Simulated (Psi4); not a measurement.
# One shape, several levels: doublet C2H3BrO+

We compute a comparison of 3 runs (UHF/STO-3G, UTPSSh/6-31G*, UB3LYP/6-31G*) of doublet C2H3BrO+. 

The calculation is run with Psi4 1.11.

### Step 1. The system as given

C2H3BrO+: 7 atoms, total charge +1, spin state doublet. SMILES of the parent species: `CC(=O)Br`. The coordinates come from a PBE0-D4/def2-TZVP relaxation. That shape belongs to the parent species and isn't relaxed for this state.

Bond lengths: C1–C2 1.490 Å, C2–O3 1.176 Å, C2–Br4 1.977 Å, C1–H5 1.089 Å, C1–H6 1.091 Å, C1–H7 1.091 Å. Angles: C1–C2–O3 128.3°, C1–C2–Br4 111.6°, O3–C2–Br4 120.1°, C2–C1–H5 109.4°, C2–C1–H6 109.3°, C2–C1–H7 109.3°, H5–C1–H6 110.7°, H5–C1–H7 110.7°, H6–C1–H7 107.4°.

### Step 2. Energy and forces at UHF/STO-3G (run 1)

Contents of job.json:

```json
{
  "schema_name": "qcschema_input",
  "schema_version": 1,
  "molecule": {
    "schema_name": "qcschema_molecule",
    "schema_version": 2,
    "symbols": ["C", "C", "O", "Br", "H", "H", "H"],
    "geometry": [0.59945892, 1.1129542, 0.42258056, -0.65426098, -1.38214569, 0.06117043, -1.15178807, -2.90877983, 1.59632725, -1.4966253, -1.98863439, -3.52774073, 1.03377468, 1.37623084, 2.41781009, -0.64868629, 2.60719844, -0.2560201, 2.31816483, 1.18315753, -0.7141275],
    "molecular_charge": 1,
    "molecular_multiplicity": 2,
    "fix_symmetry": "c1",
    "fix_com": true,
    "fix_orientation": true
  },
  "driver": "gradient",
  "model": {
    "method": "hf",
    "basis": "STO-3G"
  },
  "keywords": {
    "reference": "uhf",
    "puream": true,
    "e_convergence": 1e-09,
    "d_convergence": 1e-08,
    "scf_type": "pk",
    "maxiter": 100,
    "scf_properties": ["LOWDIN_CHARGES", "QUADRUPOLE", "WIBERG_LOWDIN_INDICES"]
  }
}
```

Run with:

```sh
psi4 --qcschema job.json -n 1 --memory 1600MB
```

stdout:

```text
[...]
  Running in c1 symmetry.
[...]
  Nuclear repulsion =  229.004579660517550
[...]
  Multiplicity = 2
[...]
  Nalpha       = 29
  Nbeta        = 28
[...]
    Number of basis functions: 36
[...]
   @UHF iter   1: -2694.48531373915193   -2.76015e+00   1.56248e-02 DIIS/ADIIS
[...]
   @UHF iter  19: -2694.78817563584653   -3.63798e-12   7.39922e-09 DIIS
[...]
   @S^2 Observed:                8.365786653E-01
[...]
  @UHF Final Energy: -2694.78817563584653
   => Energetics <=
    Nuclear Repulsion Energy =            229.0045796605175497
    One-Electron Energy =               -4204.6587797623633378
    Two-Electron Energy =                1280.8660244659993168
    Total Energy =                      -2694.7881756358465282
  UHF NO Occupations:
  HONO-2 :   27  A 1.9827821
  HONO-1 :   28  A 1.9759448
[...]
  -Total Gradient:
     Atom            X                  Y                   Z
    ------   -----------------  -----------------  -----------------
       1       -0.020041518209    -0.034947695857    -0.021307312829
       2       -0.019472491999    -0.092648432167     0.163015864058
       3        0.039396336201     0.120850746066    -0.121447301544
       4       -0.000298291720     0.005566805576    -0.019358861588
       5       -0.001866761781    -0.003862841961    -0.000060842871
       6        0.004028248762     0.001132382454    -0.000866289248
       7       -0.001745521042     0.003909036316     0.000024744461
[...]
```

The result, in JSON:

```text
{
 "driver": "gradient",
 "model": {
  "method": "hf",
  "basis": "STO-3G"
 },
 "success": true,
 "return_result": [-0.020041518209083245, -0.03494769585657546, -0.021307312828761256, -0.019472491999027987, -0.0926484321669643, 0.16301586405761545, 0.03939633620121266, 0.12085074606587143, -0.12144730154409694, -0.00029829172045819224, 0.005566805576202698, -0.01935886158835179, -0.001866761780714668, -0.003862841961396399, -6.084287111568498e-05, 0.004028248761540315, 0.0011323824539408445, -0.0008662892479553291, -0.001745521041513376, 0.003909036315588553, 2.474446124908769e-05],
 "properties": {
  "calcinfo_nbasis": 36,
  "calcinfo_nmo": 36,
  "calcinfo_nalpha": 29,
  "calcinfo_nbeta": 28,
  "calcinfo_natom": 7,
  "nuclear_repulsion_energy": 229.00457966051755,
  "return_energy": -2694.7881756358465,
  "return_gradient": [-0.020041518209083245, -0.03494769585657546, -0.021307312828761256, -0.019472491999027987, -0.0926484321669643, 0.16301586405761545, 0.03939633620121266, 0.12085074606587143, -0.12144730154409694, -0.00029829172045819224, 0.005566805576202698, -0.01935886158835179, -0.001866761780714668, -0.003862841961396399, -6.084287111568498e-05, 0.004028248761540315, 0.0011323824539408445, -0.0008662892479553291, -0.001745521041513376, 0.003909036315588553, 2.474446124908769e-05],
  "scf_one_electron_energy": -4204.658779762363,
  "scf_two_electron_energy": 1280.8660244659993,
  "scf_dipole_moment": [-0.4962650494785663, -0.8871364207642785, -0.45706502133282356],
  "scf_total_energy": -2694.7881756358465,
  "scf_total_gradient": [-0.020041518209083245, -0.03494769585657546, -0.021307312828761256, -0.019472491999027987, -0.0926484321669643, 0.16301586405761545, 0.03939633620121266, 0.12085074606587143, -0.12144730154409694, -0.00029829172045819224, 0.005566805576202698, -0.01935886158835179, -0.001866761780714668, -0.003862841961396399, -6.084287111568498e-05, 0.004028248761540315, 0.0011323824539408445, -0.0008662892479553291, -0.001745521041513376, 0.003909036315588553, 2.474446124908769e-05],
  "scf_iterations": 19
 }
}
```

It took 2 s on 1 thread of Intel Xeon Platinum 8488C (Sapphire Rapids), shared host; peak memory 0.2 GiB.

### Step 3. The energy at UTPSSh/6-31G(d) (spherical functions) (run 2)

Contents of job.json:

```json
{
 "schema_name": "qcschema_input",
 "schema_version": 1,
 "molecule": {
  "schema_name": "qcschema_molecule",
  "schema_version": 2,
  "symbols": ["C", "C", "O", "Br", "H", "H", "H"],
  "geometry": [0.59945892, 1.1129542, 0.42258056, -0.65426098, -1.38214569, 0.06117043, -1.15178807, -2.90877983, 1.59632725, -1.4966253, -1.98863439, -3.52774073, 1.03377468, 1.37623084, 2.41781009, -0.64868629, 2.60719844, -0.2560201, 2.31816483, 1.18315753, -0.7141275],
  "molecular_charge": 1,
  "molecular_multiplicity": 2,
  "fix_symmetry": "c1"
 },
 "driver": "energy",
 "model": {
  "method": "tpssh",
  "basis": "6-31G*"
 },
 "keywords": {
  "reference": "uks",
  "puream": true,
  "e_convergence": 1e-09,
  "d_convergence": 1e-08,
  "scf_type": "pk",
  "dft_radial_points": 99,
  "dft_spherical_points": 590,
  "maxiter": 100,
  "scf_properties": ["LOWDIN_CHARGES", "QUADRUPOLE", "WIBERG_LOWDIN_INDICES"]
 }
}
```

Run with:

```sh
psi4 --qcschema job.json -n 1 --memory 1600MB
```

stdout:

```text
[...]
  Running in c1 symmetry.
[...]
  Nuclear repulsion =  229.004579660517550
[...]
  Multiplicity = 2
[...]
  Nalpha       = 29
  Nbeta        = 28
[...]
    Number of basis functions: 80
[...]
   @UKS iter   1: -2726.22621980883650   -1.03981e+00   1.88996e-02 ADIIS/DIIS
[...]
   @UKS iter  17: -2726.63340150696604   -2.72848e-12   6.97800e-09 DIIS
[...]
   @S^2 Observed:                7.613622893E-01
[...]
  @UKS Final Energy: -2726.63340150696604
   => Energetics <=
    Nuclear Repulsion Energy =            229.0045796605175497
    One-Electron Energy =               -4228.8827131830885264
    Two-Electron Energy =                1373.7715339975657116
    DFT Exchange-Correlation Energy =    -100.5268019819609435
    Empirical Dispersion Energy =           0.0000000000000000
    VV10 Nonlocal Energy =                  0.0000000000000000
    Total Energy =                      -2726.6334015069660381
[...]
 Multipole Moments:
 ------------------------------------------------------------------------------------
     Multipole            Electronic (a.u.)      Nuclear  (a.u.)        Total (a.u.)
 ------------------------------------------------------------------------------------
 L = 1.  Multiply by 2.5417464519 to convert [e a0] to [Debye]
 Dipole X            :         -4.0821198            4.7384286            0.6563088
 Dipole Y            :         -5.4255605            6.5184045            1.0928440
 Dipole Z            :         -9.6171293           10.4741065            0.8569772
 Magnitude           :                                                    1.5360531
 L = 2.  Multiply by 1.3450342976 to convert [e a0^2] to [Debye ang]
 Quadrupole XX       :        -62.9510027           40.5146854          -22.4363173
 Quadrupole XY       :        -50.0273457           52.2037560            2.1764103
[...]
```

The result, in JSON:

```text
{
 "driver": "energy",
 "model": {
  "method": "tpssh",
  "basis": "6-31G*"
 },
 "success": true,
 "return_result": -2726.633401506966,
 "properties": {
  "calcinfo_nbasis": 80,
  "calcinfo_nmo": 80,
  "calcinfo_nalpha": 29,
  "calcinfo_nbeta": 28,
  "calcinfo_natom": 7,
  "nuclear_repulsion_energy": 229.00457966051755,
  "return_energy": -2726.633401506966,
  "scf_one_electron_energy": -4228.8827131830885,
  "scf_two_electron_energy": 1373.7715339975657,
  "scf_xc_energy": -100.52680198196094,
  "scf_dipole_moment": [0.6563088005252249, 1.0928440349242452, 0.8569771516389277],
  "scf_total_energy": -2726.633401506966,
  "scf_iterations": 17
 }
}
```

Wall time 57 s (1 thread of Intel Xeon Platinum 8488C (Sapphire Rapids), shared host); peak memory 0.88 GiB.

### Step 4. A single-point energy at UB3LYP/6-31G(d) (Cartesian functions) (run 3)

Contents of input.in:

```
memory 1.6 GB

molecule molecule1 {
  1 2
  C
  C 1 R2
  O 2 R3 1 A3
  Br 2 R4 3 A4 1 D4
  H 1 R5 2 A5 3 D5
  H 1 R6 5 A6 2 D6
  H 1 R7 5 A7 6 D7

  R2 = 1.489984
  R3 = 1.175542
  A3 = 128.31648
  R4 = 1.977006
  A4 = 120.11872
  D4 = -179.99593
  R5 = 1.089499
  A5 = 109.36811
  D5 = 0.0432
  R6 = 1.091072
  A6 = 110.73105
  D6 = 120.49983
  R7 = 1.091053
  A7 = 110.73714
  D7 = 118.98424
  units angstrom
  symmetry c1
}

set {
  basis                6-31G*
  reference            uks
  puream               false
  e_convergence        1e-09
  d_convergence        1e-08
  scf_type             pk
  dft_radial_points    99
  dft_spherical_points 590
  maxiter              100
}

energy("b3lyp")
print_variables()
```

Run with:

```sh
psi4 -n 1 input.in input.out
```

input.out:

```text
[...]
  Running in c1 symmetry.
[...]
  Nuclear repulsion =  229.004569321017129
[...]
  Multiplicity = 2
[...]
  Nalpha       = 29
  Nbeta        = 28
[...]
    Number of basis functions: 86
[...]
   @UKS iter   1: -2726.31071784208279   -1.08782e+00   1.92749e-02 DIIS/ADIIS
[...]
   @UKS iter  18: -2726.74592460190615   -7.27596e-12   4.54187e-09 DIIS
[...]
   @S^2 Observed:                7.632807376E-01
[...]
  @UKS Final Energy: -2726.74592460190615
   => Energetics <=
    Nuclear Repulsion Energy =            229.0045693210171294
    One-Electron Energy =               -4228.8373646479594754
    Two-Electron Energy =                1362.7889594502796626
    DFT Exchange-Correlation Energy =     -89.7020887252432715
    Empirical Dispersion Energy =           0.0000000000000000
    VV10 Nonlocal Energy =                  0.0000000000000000
    Total Energy =                      -2726.7459246019056991
[...]
 Multipole Moments:
 ------------------------------------------------------------------------------------
     Multipole            Electronic (a.u.)      Nuclear  (a.u.)        Total (a.u.)
 ------------------------------------------------------------------------------------
 L = 1.  Multiply by 2.5417464519 to convert [e a0] to [Debye]
 Dipole X            :          0.0004085           -0.0003565            0.0000520
 Dipole Y            :          8.8150298           -9.4575752           -0.6425454
 Dipole Z            :          7.8706026           -9.2305738           -1.3599711
 Magnitude           :                                                    1.5041230
[...]
```

It took 23 s on 1 thread of Intel Xeon Platinum 8488C (Sapphire Rapids), shared host; peak memory 1.1 GiB.

### Step 5. Overview of the runs

```tsv
run	level	task	integration grid	energy (Eh)	HOMO energy (eV)	LUMO energy (eV)	⟨S²⟩	wall time
1	UHF/STO-3G	gradient	–	-2694.788176	-16.13	-5.15	0.837	2 s
2	UTPSSh/6-31G* (spherical functions)	energy	99 radial × 590 angular	-2726.633402	-14.49	-13.36	0.761	57 s
3	UB3LYP/6-31G* (Cartesian functions)	energy	99 radial × 590 angular	-2726.745925	-14.89	-13.12	0.763	23 s
```

### Step 6. Outcome

```
                                 quantity           value
                      run 3: total energy  -2726.74592 Eh
run 3: HOMO energy (highest over α and β)       -14.89 eV
 run 3: LUMO energy (lowest over α and β)       -13.12 eV
                              run 3: ⟨S²⟩           0.763
```

**Reading.** Totals of different functionals can't be ranked against each other. In run 1 the basis is minimal, so the values are rough. All runs together took 82 s, the longest 57 s.
